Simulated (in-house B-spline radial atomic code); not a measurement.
# Sb³⁵⁺: excited configurations

Wanted: excitation energies of Sb³⁵⁺ as differences of total energies (ΔSCF).

The numbers are computed with in-house B-spline radial atomic code version 1 (Dirac-Hartree-Fock, average of configuration, Fermi nucleus, basis-set limit), except any that are marked as measured or tabulated.

### Step 1. What is computed

- element: antimony (Z = 51)
- charge: +35
- electrons: 16
- configuration: [Ne] 3s2 3p4
- Hamiltonian: Dirac-Coulomb
- nucleus: Fermi, rms radius 4.680 fm

The outer shells:

[Ne] 3s2 3p4
```
[Ne] core
3s [↑↓]
3p [↑↓][↑ ][↑ ]
```

The boxes draw the filling by Hund's rule, which heavy ions in jj coupling don't follow; these runs average over all states of the configuration.

Settings of the run:

```ini
Z = 51
electrons = 16.0
configuration = [Ne] 3s2 3p4
hamiltonian = dirac
method = hf
spin_polarised = False
nucleus = fermi
rms_radius = 4.6802
mass_number = 121
atomic_mass = 120.903811353
speed_of_light = 137.035999084
```

This reference run was done before. Its total energy is -5497.580307 hartree, and its levels are (the highest eight at most):

| orbital | occupation | energy (eV) | <r> (bohr) |
| --- | --- | --- | --- |
| 1s1/2 | 2 | -32631.1 | 0.02841 |
| 2s1/2 | 2 | -6645.53 | 0.1204 |
| 2p1/2 | 2 | -6341.85 | 0.1019 |
| 2p3/2 | 4 | -6083.08 | 0.1071 |
| 3s1/2 | 2 | -2521.04 | 0.2976 |
| 3p1/2 | 1.33333 | -2411.76 | 0.2841 |
| 3p3/2 | 2.66667 | -2349.72 | 0.2920 |

### Step 2. Run with [Ne] 3s1 3p4 5s1

The settings differ from step 1 so:

```diff
@@ -2,3 +2,3 @@
 electrons = 16.0
-configuration = [Ne] 3s2 3p4
+configuration = [Ne] 3s1 3p4 5s1
 hamiltonian = dirac
```

From the run's result record (rounded, not every field):

```text
{
  "status": "converged",
  "iterations": 12,
  "energy [hartree]": {"total": -5434.66326641, "kinetic": 5779.79795935, "nuclear": -11900.1770299, "coulomb": 783.156697641, "exact_exchange": -97.4408934902},
  "breit [hartree]": {"gaunt": 4.666776, "retardation": -0.441814, "frequency_dependence": -0.04615135},
  "qed [hartree]": {"self_energy": 3.55056, "uehling": -0.4709759, "wichmann_kroll": 0.0100789},
  "recoil [hartree]": 0.0185391,
  "total_with_corrections [hartree]": -5427.3762534,
  "orbitals [hartree, bohr; first row names the columns]": [
    ["name", "occ", "eps", "<r>"],
    ["1s1/2", 2.0, -1201.8617, 0.028408],
    ["2s1/2", 2.0, -246.40359, 0.12039],
    ["2p1/2", 2.0, -235.40512, 0.1018],
    ["2p3/2", 4.0, -225.87396, 0.10698],
    ["3s1/2", 1.0, -93.273468, 0.29691],
    ["3p1/2", 1.3333, -90.052838, 0.28238],
    ["3p3/2", 2.6667, -87.737745, 0.2903],
    ["5s1/2", 1.0, -30.79965, 0.91002]
  ],
  "sum_r [bohr^k]": {"-1": 233.3401, "1": 3.286699, "2": 1.527713},
  "energy_minus_base [hartree]": 62.9170403,
  "energy_minus_base_with_corrections [hartree]": 62.8368844
}
```

Run time: 0.72 s. Hardware: 1 thread, shared host.

energy_minus_base is the energy less that of the reference run.

### Step 3. [Ne] 3s2 3p3 5f1

The settings differ from step 2 so:

```diff
@@ -2,3 +2,3 @@
 electrons = 16.0
-configuration = [Ne] 3s1 3p4 5s1
+configuration = [Ne] 3s2 3p3 5f1
 hamiltonian = dirac
```

From the record:

```text
{
  "status": "converged",
  "iterations": 7,
  "energy [hartree]": {"total": -5436.95944997, "kinetic": 5784.83171398, "nuclear": -11906.4136273, "coulomb": 783.542280046, "exact_exchange": -98.9198167123},
  "breit [hartree]": {"gaunt": 4.633338, "retardation": -0.4325335, "frequency_dependence": -0.04433685},
  "qed [hartree]": {"self_energy": 3.588163, "uehling": -0.4759058, "wichmann_kroll": 0.01018265},
  "recoil [hartree]": 0.01877691,
  "total_with_corrections [hartree]": -5429.66176537,
  "orbitals [hartree, bohr; first row names the columns]": [
    ["name", "occ", "eps", "<r>"],
    ["1s1/2", 2.0, -1202.1145, 0.028405],
    ["2s1/2", 2.0, -246.55152, 0.12021],
    ["2p1/2", 2.0, -235.47001, 0.10176],
    ["2p3/2", 4.0, -225.93103, 0.10695],
    ["3s1/2", 2.0, -93.946236, 0.29613],
    ["3p1/2", 1.0, -90.200125, 0.28228],
    ["3p3/2", 2.0, -87.893324, 0.29014],
    ["5f5/2", 0.42857, -26.482861, 0.85069],
    ["5f7/2", 0.57143, -26.445698, 0.85231]
  ],
  "sum_r [bohr^k]": {"-1": 233.4625, "1": 3.234984, "2": 1.426956},
  "energy_minus_base [hartree]": 60.6208568,
  "energy_minus_base_with_corrections [hartree]": 60.5513725
}
```

Wall time 0.66 s (1 thread, shared host).

### Step 4. Configuration [Ne] 3s1 3p4 7d1

The settings differ from step 3 so:

```diff
@@ -2,3 +2,3 @@
 electrons = 16.0
-configuration = [Ne] 3s2 3p3 5f1
+configuration = [Ne] 3s1 3p4 7d1
 hamiltonian = dirac
```

From the record:

```text
{
  "status": "converged",
  "iterations": 7,
  "energy [hartree]": {"total": -5418.6944728, "kinetic": 5762.56373125, "nuclear": -11857.2733665, "coulomb": 773.322017048, "exact_exchange": -97.3068545736},
  "breit [hartree]": {"gaunt": 4.657856, "retardation": -0.4409058, "frequency_dependence": -0.04623392},
  "qed [hartree]": {"self_energy": 3.542036, "uehling": -0.4699344, "wichmann_kroll": 0.01005688},
  "recoil [hartree]": 0.0184613,
  "total_with_corrections [hartree]": -5411.42313752,
  "orbitals [hartree, bohr; first row names the columns]": [
    ["name", "occ", "eps", "<r>"],
    ["1s1/2", 2.0, -1202.5947, 0.028408],
    ["2s1/2", 2.0, -247.05078, 0.12039],
    ["2p1/2", 2.0, -236.07584, 0.10178],
    ["2p3/2", 4.0, -226.54149, 0.10697],
    ["3s1/2", 1.0, -94.930723, 0.29572],
    ["3p1/2", 1.3333, -90.646445, 0.28225],
    ["3p3/2", 2.6667, -88.328773, 0.29015],
    ["7d3/2", 0.4, -13.755611, 1.8799],
    ["7d5/2", 0.6, -13.720752, 1.885]
  ],
  "sum_r [bohr^k]": {"-1": 232.4989, "1": 4.257813, "2": 4.583884},
  "energy_minus_base [hartree]": 78.8858339,
  "energy_minus_base_with_corrections [hartree]": 78.7900003
}
```

It took 0.77 s on 1 thread, shared host.

### Step 5. Configuration [He] 2s2 2p5 3s2 3p4 5d1

The settings differ from step 4 so:

```diff
@@ -2,3 +2,3 @@
 electrons = 16.0
-configuration = [Ne] 3s1 3p4 7d1
+configuration = [He] 2s2 2p5 3s2 3p4 5d1
 hamiltonian = dirac
```

From the record:

```text
{
  "status": "converged",
  "iterations": 7,
  "energy [hartree]": {"total": -5298.64573099, "kinetic": 5641.73024984, "nuclear": -11582.0746031, "coulomb": 731.914038184, "exact_exchange": -90.2154159092},
  "breit [hartree]": {"gaunt": 4.358635, "retardation": -0.4013926, "frequency_dependence": -0.03945847},
  "qed [hartree]": {"self_energy": 3.589114, "uehling": -0.4766846, "wichmann_kroll": 0.01019781},
  "recoil [hartree]": 0.01859025,
  "total_with_corrections [hartree]": -5291.58672937,
  "orbitals [hartree, bohr; first row names the columns]": [
    ["name", "occ", "eps", "<r>"],
    ["1s1/2", 2.0, -1208.1274, 0.028388],
    ["2s1/2", 2.0, -249.49735, 0.11965],
    ["2p1/2", 1.6667, -239.50217, 0.1007],
    ["2p3/2", 3.3333, -229.84388, 0.1058],
    ["3s1/2", 2.0, -95.091862, 0.2938],
    ["3p1/2", 1.3333, -91.249263, 0.28011],
    ["3p3/2", 2.6667, -88.886866, 0.28797],
    ["5d3/2", 0.4, -27.560598, 0.89746],
    ["5d5/2", 0.6, -27.459672, 0.90119]
  ],
  "sum_r [bohr^k]": {"-1": 227.1029, "1": 3.445272, "2": 1.591855},
  "energy_minus_base [hartree]": 198.934576,
  "energy_minus_base_with_corrections [hartree]": 198.626408
}
```

Wall time 0.7 s (1 thread, shared host).

### Step 6. [Ne] 3s1 3p4 6g1

The settings differ from step 5 so:

```diff
@@ -2,3 +2,3 @@
 electrons = 16.0
-configuration = [He] 2s2 2p5 3s2 3p4 5d1
+configuration = [Ne] 3s1 3p4 6g1
 hamiltonian = dirac
```

From the record:

```text
{
  "status": "converged",
  "iterations": 7,
  "energy [hartree]": {"total": -5423.03673378, "kinetic": 5766.8657003, "nuclear": -11870.0359372, "coulomb": 777.405170821, "exact_exchange": -97.2716677094},
  "breit [hartree]": {"gaunt": 4.655624, "retardation": -0.4403421, "frequency_dependence": -0.04623943},
  "qed [hartree]": {"self_energy": 3.542082, "uehling": -0.4699434, "wichmann_kroll": 0.01005708},
  "recoil [hartree]": 0.01849739,
  "total_with_corrections [hartree]": -5415.76699826,
  "orbitals [hartree, bohr; first row names the columns]": [
    ["name", "occ", "eps", "<r>"],
    ["1s1/2", 2.0, -1202.3458, 0.028408],
    ["2s1/2", 2.0, -246.78453, 0.12038],
    ["2p1/2", 2.0, -235.81397, 0.10178],
    ["2p3/2", 4.0, -226.27833, 0.10696],
    ["3s1/2", 1.0, -94.62695, 0.2957],
    ["3p1/2", 1.3333, -90.34505, 0.28221],
    ["3p3/2", 2.6667, -88.026529, 0.29012],
    ["6g7/2", 0.44444, -18.082846, 1.213],
    ["6g9/2", 0.55556, -18.07217, 1.214]
  ],
  "sum_r [bohr^k]": {"-1": 232.7491, "1": 3.588141, "2": 2.257081},
  "energy_minus_base [hartree]": 74.543573,
  "energy_minus_base_with_corrections [hartree]": 74.4461396
}
```

Wall time 0.81 s (1 thread, shared host).

### Step 7. All configurations in order

| net move | configuration | energy above the reference (eV) | with Breit, QED, recoil (eV) | largest <r> (bohr) |
| --- | --- | --- | --- | --- |
| 3p → 5f | [Ne] 3s2 3p3 5f1 | 1649.58 | 1647.69 | 0.852 |
| 3s → 5s | [Ne] 3s1 3p4 5s1 | 1712.06 | 1709.88 | 0.910 |
| 3s → 6g | [Ne] 3s1 3p4 6g1 | 2028.43 | 2025.78 | 1.21 |
| 3s → 7d | [Ne] 3s1 3p4 7d1 | 2146.59 | 2143.99 | 1.89 |
| 2p → 5d | [He] 2s2 2p5 3s2 3p4 5d1 | 5413.29 | 5404.90 | 0.901 |

Quantum defects of the promoted electron, δ = n − ζ/√(−2ε) with ζ = 36 and ε its orbital energy in hartree:

| promotion | δ |
| --- | --- |
| 3p → 5f | 0.051 |
| 3s → 5s | 0.413 |
| 3s → 6g | 0.013 |
| 3s → 7d | 0.131 |
| 2p → 5d | 0.146 |

At the bottom stands 3p → 5f (1649.58 eV), at the top 2p → 5d (5413.29 eV). 1 of them lies more than 2 % above the ionisation threshold that Koopmans' theorem gives (2349.72 eV), where such states can decay by emitting an electron. Two partly filled shells share a symmetry and can mix in the average, which may lower the energy, for: 3s → 5s; 2p → 5d. These are averages over configurations, without correlation, not spectroscopic levels.
